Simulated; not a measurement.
# NaH: what a guessed cell relaxes into, part 3 of 3

Aim: relax a trial structure of NaH and see where it ends.

DFT PBE, scalar-relativistic, plane waves, PAW.

**5. Relaxing again on a mesh for the new cell**

input.yaml

```yaml
crystal:
  lattice:
    - [5.4701831884, 0.0, 0.0]
    - [-2.7350915942, 4.7373176045, 0.0]
    - [0.0, 0.0, 2.7965840843]
  atoms:
    - { symbol: Na, position: [0.3333333333, 0.6666666667, 0.0] }
    - { symbol: Na, position: [0.6666666667, 0.3333333333, 0.0] }
    - { symbol: H, position: [0.0, 0.0, 0.0] }
    - { symbol: H, position: [0.0, 0.0, 0.5] }
basis:
  ecutwfc: 420
kpoints:
  mp_grid: { grid: [12, 12, 16] }
hamiltonian:
  xc: pbe
scf:
  occupations: { method: gaussian, width: 0.1 }
output:
  forces: true
  stress: true
  eigenvalues: true
relax:
  adjacent_minimum: "off"
  f_tol: 0.01
  max_steps: 80
  cell: { stress_tol: 0.05 }
```

On the command line:

```
$ dft run input.yaml --threads 1 --pin off --max-ram 2048MiB --backend cpu --events-out ev --progress --plain --runs-dir out
```

Standard output:

```text
Warning: RAYON_NUM_THREADS=1 ignored (pool sized by the plan → 1); use --threads N
Engine: dft, aarch64-unknown-linux-gnu
Pseudopotentials: kind: paw
Pseudopotential: Na, paw, valence charge 9, recommended cutoff 420 eV (normal), Na.paw
Pseudopotential: H, paw, valence charge 1, recommended cutoff 420 eV (normal), H.paw
Functional definition: PBE
  parameter kappa = 0.804
  parameter beta = 0.06672455060314922
  exchange = pbe_x(kappa = kappa, mu = beta*pi^2/3)
  correlation = pbe_c(beta = beta)
Crystal: 4 atoms, lattice volume = 72.471 Å³
Basis set: ecut = 420 eV, 1395 PW (Γ), exchange–correlation on 80×80×40 points (8 copies of the dense FFT grid, shifted against one another)
Bands: 14, of which v1, the nominal top of the filled ones, is band 10 counted from 1 (9 counted from 0)
Symmetry: 24 space group operations
Space group: P6/mmm (ITA 191), of the structure as read, at distance tolerance 4.2e-5 Å
k-points: 171 of 2304
Non-local potential: Na, projectors of the file, l = 0: 3, l = 1: 2, l = 2: 1
Non-local potential: H, projectors of the file, l = 0: 2, l = 1: 1
PAW form: soft (Blöchl's): semilocal exchange-correlation on the pseudo side does not see the compensation charge
PAW one-centre angular grid: Na, 110 points (default); XC on 64 Gauss nodes
PAW one-centre angular grid: H, 110 points (default); XC on 64 Gauss nodes
Initial density: superposition of atomic densities (neutral atoms: chi_scale 0, normalization atom), corrected by the library's trained network
Initial wavefunctions: pseudopotential atomic-orbital guess
Functional: x = pbe(κ = 0.804, μ = 0.2195149727645171), c = pbe(β = 0.06672455060314922)
SCF iter   1: F=—  HF=-3002.466544 eV  |F-HF|=—  |Δ(HF+E_count)|=         —  Δρ=3.05e-3  dr2=2.18e-2  ethr=1.77e-3  ⟨swp⟩=4.5  Hψ=11688  notcnv=0
preconditioner: auto → none  [metal: Δε(μ)=0.018 eV  Ē_g=6.331 eV  σ=0.100 eV  W_gap=0.10  n_scr=6 (ndim 8)  ℏωp=8.7 eV  f_vac=0.000  D(μ)=1.29/eV (n_scr^D=6)  sad-step TF]
SCF iter   2: F=—  HF=-3002.462855 eV  |F-HF|=—  |Δ(HF+E_count)|=   3.69e-3  Δρ=2.01e-3  dr2=1.23e-2  ethr=1.09e-4  ⟨swp⟩=1.0  Hψ=3762  notcnv=0
SCF iter   3: F=—  HF=-3002.458808 eV  |F-HF|=—  |Δ(HF+E_count)|=   4.05e-3  Δρ=8.89e-4  dr2=1.49e-3  ethr=6.14e-5  ⟨swp⟩=2.0  Hψ=2665  notcnv=0
SCF iter   4: F=—  HF=-3002.458299 eV  |F-HF|=—  |Δ(HF+E_count)|=   5.09e-4  Δρ=2.84e-4  dr2=3.77e-5  ethr=7.46e-6  ⟨swp⟩=3.0  Hψ=3864  notcnv=0
SCF iter   5: F=—  HF=-3002.458277 eV  |F-HF|=—  |Δ(HF+E_count)|=   2.19e-5  Δρ=6.25e-5  dr2=2.27e-6  ethr=1.89e-7  ⟨swp⟩=2.1  Hψ=2887  notcnv=0
SCF iter   6: F=-3002.458276 eV  HF=-3002.458276 eV  |F-HF|=8.03e-8  |Δ(HF+E_count)|=   8.87e-7  Δρ=1.46e-5  dr2=8.04e-8  ethr=5.00e-10  ⟨swp⟩=3.1  Hψ=9953  notcnv=0
the search or the solves at the SCF's close seem to have found levels that the self-consistency loop had missed (the run counts 1). By its estimate they hold under 1e-12 electrons; where the run keeps them, the occupations were computed again with them
SCF 1 converged in 6 iterations: F = -3002.458276 eV  dr2 = 8.04e-8
relax step   1: F+E_penalty+E_count = -3002.45827640 eV  Δ(F+E_penalty+E_count) = +0.000e0 eV  max|allowed force component| = 3.701e-17 eV/Å  Δτ_max = 0.0000 Å  P = +0.008 GPa  Ω = 72.471 Å³  (6 SCF iters, dr2 threshold 1.00e-7 eV, accepted)
Crystal: 4 atoms, lattice volume = 72.991 Å³
Basis set: ecut = 420 eV, 1407 PW (Γ), exchange–correlation on 80×80×40 points (8 copies of the dense FFT grid, shifted against one another)
Initial density: handed on by an earlier stage of this run
Initial wavefunctions: those handed on with the density
iter 1 solved again at ethr=1.87e-6 eV; its pass at ethr=3.10e-3 eV (dr2=3.75e-4 eV) is discarded
SCF iter   1: F=—  HF=-3002.465827 eV  |F-HF|=—  |Δ(HF+E_count)|=         —  Δρ=6.49e-4  dr2=3.80e-4  ethr=1.87e-6  ⟨swp⟩=1.8  Hψ=15777  notcnv=0
preconditioner: auto → none  [metal: Δε(μ)=0.028 eV  Ē_g=6.430 eV  σ=0.100 eV  W_gap=0.16  n_scr=6 (ndim 8)  ℏωp=8.7 eV  f_vac=0.000  D(μ)=1.32/eV (n_scr^D=6)]
SCF iter   2: F=—  HF=-3002.465684 eV  |F-HF|=—  |Δ(HF+E_count)|=   1.42e-4  Δρ=1.87e-4  dr2=2.12e-5  ethr=1.87e-6  ⟨swp⟩=2.0  Hψ=2733  notcnv=0
SCF iter   3: F=—  HF=-3002.465685 eV  |F-HF|=—  |Δ(HF+E_count)|=   9.67e-8  Δρ=4.17e-5  dr2=9.63e-7  ethr=1.06e-7  ⟨swp⟩=2.0  Hψ=2726  notcnv=0
SCF iter   4: F=-3002.465685 eV  HF=-3002.465685 eV  |F-HF|=3.74e-8  |Δ(HF+E_count)|=   6.79e-7  Δρ=1.12e-5  dr2=4.15e-8  ethr=2.00e-9  ⟨swp⟩=5.2  Hψ=10281  notcnv=0
SCF 2 converged in 4 iterations: F = -3002.465685 eV  dr2 = 4.15e-8
relax step   2: F+E_penalty+E_count = -3002.46568516 eV  Δ(F+E_penalty+E_count) = -7.409e-3 eV  max|allowed force component| = 1.018e-16 eV/Å  Δτ_max = 0.0000 Å  P = +0.092 GPa  Ω = 72.991 Å³  energy of the carried Pulay correction = -5.734e-5 eV  (4 SCF iters, dr2 threshold 4.00e-7 eV, accepted)
Crystal: 4 atoms, lattice volume = 74.222 Å³
Basis set: ecut = 420 eV, 1473 PW (Γ), exchange–correlation on 80×80×40 points (8 copies of the dense FFT grid, shifted against one another)
iter 1 solved again at ethr=2.51e-6 eV; its pass at ethr=3.10e-3 eV (dr2=5.02e-4 eV) is discarded
SCF iter   1: F=—  HF=-3002.468381 eV  |F-HF|=—  |Δ(HF+E_count)|=         —  Δρ=6.76e-4  dr2=5.03e-4  ethr=2.51e-6  ⟨swp⟩=2.5  Hψ=16720  notcnv=0
preconditioner: auto → none  [metal: Δε(μ)=0.004 eV  Ē_g=6.373 eV  σ=0.100 eV  W_gap=0.02  n_scr=6 (ndim 8)  ℏωp=8.6 eV  f_vac=0.000  D(μ)=1.33/eV (n_scr^D=6)]
SCF iter   2: F=—  HF=-3002.468193 eV  |F-HF|=—  |Δ(HF+E_count)|=   1.88e-4  Δρ=1.69e-4  dr2=2.05e-5  ethr=2.51e-6  ⟨swp⟩=2.0  Hψ=2743  notcnv=0
SCF iter   3: F=—  HF=-3002.468175 eV  |F-HF|=—  |Δ(HF+E_count)|=   1.79e-5  Δρ=3.72e-5  dr2=6.21e-7  ethr=1.02e-7  ⟨swp⟩=2.0  Hψ=2743  notcnv=0
SCF iter   4: F=-3002.468176 eV  HF=-3002.468176 eV  |F-HF|=1.13e-8  |Δ(HF+E_count)|=   8.98e-7  Δρ=6.00e-6  dr2=1.17e-8  ethr=2.00e-9  ⟨swp⟩=5.2  Hψ=10282  notcnv=0
SCF 3 converged in 4 iterations: F = -3002.468176 eV  dr2 = 1.17e-8
relax step   3: F+E_penalty+E_count = -3002.46817624 eV  Δ(F+E_penalty+E_count) = -2.491e-3 eV  max|allowed force component| = 4.048e-17 eV/Å  Δτ_max = 0.0000 Å  P = +0.072 GPa  Ω = 74.222 Å³  energy of the carried Pulay correction = -3.237e-4 eV  (4 SCF iters, dr2 threshold 4.00e-7 eV, accepted)
Crystal: 4 atoms, lattice volume = 74.502 Å³
iter 1 solved again at ethr=4.03e-8 eV; its pass at ethr=3.10e-3 eV (dr2=8.05e-6 eV) is discarded
SCF iter   1: F=—  HF=-3002.468197 eV  |F-HF|=—  |Δ(HF+E_count)|=         —  Δρ=9.62e-5  dr2=6.96e-6  ethr=4.03e-8  ⟨swp⟩=2.0  Hψ=14905  notcnv=0
preconditioner: auto → none  [metal: Δε(μ)=0.005 eV  Ē_g=6.341 eV  σ=0.100 eV  W_gap=0.03  n_scr=6 (ndim 8)  ℏωp=8.6 eV  f_vac=0.000  D(μ)=1.33/eV (n_scr^D=6)]
SCF iter   2: F=—  HF=-3002.468176 eV  |F-HF|=—  |Δ(HF+E_count)|=   2.14e-5  Δρ=2.81e-5  dr2=4.78e-7  ethr=3.48e-8  ⟨swp⟩=2.0  Hψ=2688  notcnv=0
SCF iter   3: F=-3002.468176 eV  HF=-3002.468176 eV  |F-HF|=1.06e-8  |Δ(HF+E_count)|=   2.84e-8  Δρ=7.47e-6  dr2=3.64e-8  ethr=2.83e-10  ⟨swp⟩=4.7  Hψ=8496  notcnv=0
SCF 4 converged in 3 iterations: F = -3002.468176 eV  dr2 = 3.64e-8
relax step   4: F+E_penalty+E_count = -3002.46817607 eV  Δ(F+E_penalty+E_count) = +1.636e-7 eV  max|allowed force component| = 3.701e-17 eV/Å  Δτ_max = 0.0000 Å  P = +0.013 GPa  Ω = 74.502 Å³  energy of the carried Pulay correction = -4.136e-4 eV  (3 SCF iters, dr2 threshold 5.66e-8 eV, accepted)
Initial wavefunctions: pseudopotential atomic-orbital guess (no wavefunctions were taken with the density)
iter 1 solved again at ethr=1.10e-7 eV; its pass at ethr=3.10e-3 eV (dr2=2.19e-5 eV) is discarded
SCF iter   1: F=—  HF=-3002.466432 eV  |F-HF|=—  |Δ(HF+E_count)|=         —  Δρ=3.89e-4  dr2=2.70e-6  ethr=1.10e-7  ⟨swp⟩=3.1  Hψ=17385  notcnv=0
preconditioner: auto → none  [metal: Δε(μ)=0.005 eV  Ē_g=6.344 eV  σ=0.100 eV  W_gap=0.03  n_scr=6 (ndim 8)  ℏωp=8.6 eV  f_vac=0.000  D(μ)=1.33/eV (n_scr^D=6)]
SCF iter   2: F=—  HF=-3002.468131 eV  |F-HF|=—  |Δ(HF+E_count)|=   1.70e-3  Δρ=1.94e-4  dr2=6.57e-7  ethr=1.35e-8  ⟨swp⟩=2.0  Hψ=3597  notcnv=0
SCF iter   3: F=—  HF=-3002.468679 eV  |F-HF|=—  |Δ(HF+E_count)|=   5.48e-4  Δρ=1.64e-5  dr2=1.43e-8  ethr=3.28e-9  ⟨swp⟩=2.4  Hψ=3869  notcnv=0
SCF iter   4: F=—  HF=-3002.468683 eV  |F-HF|=—  |Δ(HF+E_count)|=   3.75e-6  Δρ=9.67e-7  dr2=6.09e-10  ethr=7.16e-11  ⟨swp⟩=2.1  Hψ=3610  notcnv=0
SCF iter   5: F=—  HF=-3002.468683 eV  |F-HF|=—  |Δ(HF+E_count)|=   1.63e-9  Δρ=2.55e-7  dr2=4.31e-11  ethr=1.00e-12  ⟨swp⟩=4.8  Hψ=8443  notcnv=0
SCF iter   6: F=-3002.468683 eV  HF=-3002.468683 eV  |F-HF|=0.00e0  |Δ(HF+E_count)|=  1.20e-10  Δρ=2.35e-8  dr2=4.02e-13  ethr=1.00e-12  ⟨swp⟩=3.9  Hψ=6740  notcnv=0
SCF 5 converged in 6 iterations: F = -3002.468683 eV  dr2 = 4.02e-13
relax step   5: F+E_penalty+E_count = -3002.46868272 eV  Δ(F+E_penalty+E_count) = -5.066e-4 eV  max|allowed force component| = 3.701e-17 eV/Å  Δτ_max = 0.0000 Å  P = +0.019 GPa  Ω = 74.502 Å³  stress off target by 1.99e-2 GPa  SCF on the basis re-selected at this cell (its energy is not comparable with the rows above)  (6 SCF iters)
basis re-selected at this cell: Δ(F+E_penalty+E_count) = -5.066e-4 eV, ΔP = +0.006 GPa vs the last step (what re-selecting the basis moved, of the pressure what is left beyond the Pulay correction that the steps carried, after the strain that the cell walked since its last selection, with what the two solves' SCF thresholds leave and, on support functions, any second-order correction that the steps lacked; it is no measure of the basis error at this ecutwfc). This SCF's stress stands 1.99e-2 GPa from its target on what of the cell is left free (relax.cell.stress_tol is 5.00e-2 GPa) and its largest allowed force component is 3.70e-17 eV/Å (relax.f_tol is 1.00e-2 eV/Å): within both
SCF converged after 6 iterations
Free energy (F): -3002.468683 eV
Harris-Foulkes:  -3002.468683 eV  (|F-HF|=0.00e0)
Internal energy: -3002.462032 eV  (E = F + TS)
E sigma→0 (E₀):  -3002.465357 eV
Entropy (-TS):   -0.006651 eV (-1.663 meV/atom)
Fermi energy:    2.116854 eV
--- Per-component energies (eV) ---
  E_band       = -488.669946
  E_kinetic    = 264.137808
  E_local      = -2942.678813  (includes V_loc(G=0)·N_el)
  E_nonlocal   = 233.065243
  E_hartree    = 1079.007354
  E_xc         = -93.588428
  E_vxc        = -120.385373  (∫ρ·V_xc dr)
  E_paw        = -527.127620  (= ΣΔE_a)
  E_vpaw       = -80.821637  (= ΣTr[D̂ρ^β])
  E_aug_tail   = -0.001873  (compensation charges beyond the density's cutoff)
  E_ewald      = -1015.275702
  E_smearing   = -0.006651  (= −TS)
  E_closure    = 0.000000  (closes the sum)
  Σ components = -3002.468683   (vs F -3002.468683, Δ=0.00e0)
--- Forces (eV/Å), atoms counted from 1 ---
  atom   1  Na     0.00000000     0.00000000    -0.00000000
  atom   2  Na     0.00000000    -0.00000000     0.00000000
  atom   3  H      0.00000000    -0.00000000     0.00000000
  atom   4  H      0.00000000     0.00000000     0.00000000
  max |Σ_I F_I| component: 6.57e-32 eV/Å
--- Stress (GPa, compression-positive) ---
        0.019242       0.000000       0.000000
        0.000000       0.019242      -0.000000
        0.000000       0.000000       0.019859
  P = ⅓ Tr σ = 0.0194 GPa (0.194 kbar)
--- Band table (eV; the first three rows and the last of 171) ---
  k-point 0: bands = ["-51.3549", "-51.3479", "-23.2861", "-23.2861", "-23.2318", "-23.2318", "-23.1675", "-23.1599", "-4.8519", "0.4137", "4.3119", "4.3119", "4.6784", "4.6784"]
  k-point 1: bands = ["-51.3538", "-51.3468", "-23.2845", "-23.2845", "-23.2305", "-23.2305", "-23.1793", "-23.1712", "-4.7759", "0.4942", "4.3793", "4.3793", "4.7526", "4.7526"]
  k-point 2: bands = ["-51.3505", "-51.3436", "-23.2800", "-23.2800", "-23.2267", "-23.2267", "-23.2126", "-23.2033", "-4.5477", "0.7346", "4.5816", "4.5816", "4.9752", "4.9752"]
  k-point 170: bands = ["-51.3214", "-51.3214", "-23.4609", "-23.4609", "-23.2502", "-23.2209", "-23.2209", "-23.1916", "0.1201", "0.1633", "4.8165", "4.8165", "6.1131", "6.1131"]
--- Relaxed structure (4 steps of the walk, 4 accepted, 1 SCFs on fresh bases) ---
  F+E_penalty+E_count = -3002.46868272 eV   max|allowed force component| = 3.701e-17 eV/Å   (the final SCF, on the basis selected at the relaxed cell)
  cell:  # Å, volume = 74.5019 Å³
    - [5.591162985648697, 1.684600837505075e-33, -1.4213819566449071e-33]
    - [-2.7955814928243483, 4.84208918227102, 6.468637917998813e-34]
    - [-8.558549467194181e-34, -3.7679148597710226e-35, 2.7518974049046703]
  atoms:
    - { symbol: Na, position: [0.3333333333333333, 0.6666666666666667, 1.9297171247707605e-34] }
    - { symbol: Na, position: [0.6666666666666667, 0.33333333333333337, -1.284086859977569e-34] }
    - { symbol: H, position: [6.893411875405128e-34, -3.1422494270468202e-34, -1.2195238334982504e-35] }
    - { symbol: H, position: [6.95995308483724e-34, -3.243885527113025e-34, 0.5] }
```

Run time: 43 s. Hardware: 1 thread of Arm Neoverse V1, shared host; peak memory 0.44 GiB.

Relaxation path:

```csv
step,E - E(step 1) (eV/cell),largest force component (eV/Å),pressure (GPa),volume (Å³)
1,0.0000,0.0000,0.01,72.47
2,-0.0074,0.0000,0.09,72.99
3,-0.0099,0.0000,0.07,74.22
4,-0.0099,0.0000,0.01,74.50
5,-0.0104,0.0000,0.02,74.50
```

Step 1 is the start. Step 5 repeats the geometry before it on a plane-wave basis chosen anew for that cell, so its energy need not be comparable with the rows above.

|  | before | after | change |
| --- | --- | --- | --- |
| a (Å) | 5.470 | 5.591 | +2.2 % |
| b (Å) | 5.470 | 5.591 | +2.2 % |
| c (Å) | 2.797 | 2.752 | -1.6 % |
| volume (Å³/atom) | 18.12 | 18.63 | +2.8 % |
| shortest distance (Å) | 1.398 | 1.376 | -1.6 % |
| space group (0.01 Å) | P6/mmm | P6/mmm | same |

The run keeps the 24 symmetry operations of the start, so it could not have lowered the symmetry.

**6. Outcome**

The summary covers parts 1 to 3. Changes of volume or cell count from the first structure of part 1.

```
                                                              quantity                                                                       value
                                symmetry at the end (tolerance 0.05 Å)                                                space group P6/mmm (No. 191)
                                                     conventional cell  a = 5.591 Å, b = 5.591 Å, c = 2.752 Å, α = 90.00°, β = 90.00°, γ = 120.00°
                                                                volume                                                               18.63 Å³/atom
energy over the elements (uncorrected; H, N, O, F and Cl as molecules)                                                               +0.53 eV/atom
                                                       gap on the mesh                                                                none (metal)
```

In words: The space group P6/mmm (No. 191) is kept, and the volume per atom grows by 29.3 % from the first guess. With a positive formation energy it can't be a ground state. No finished test with a distortion of lower symmetry is shown, so the end may be a saddle point.
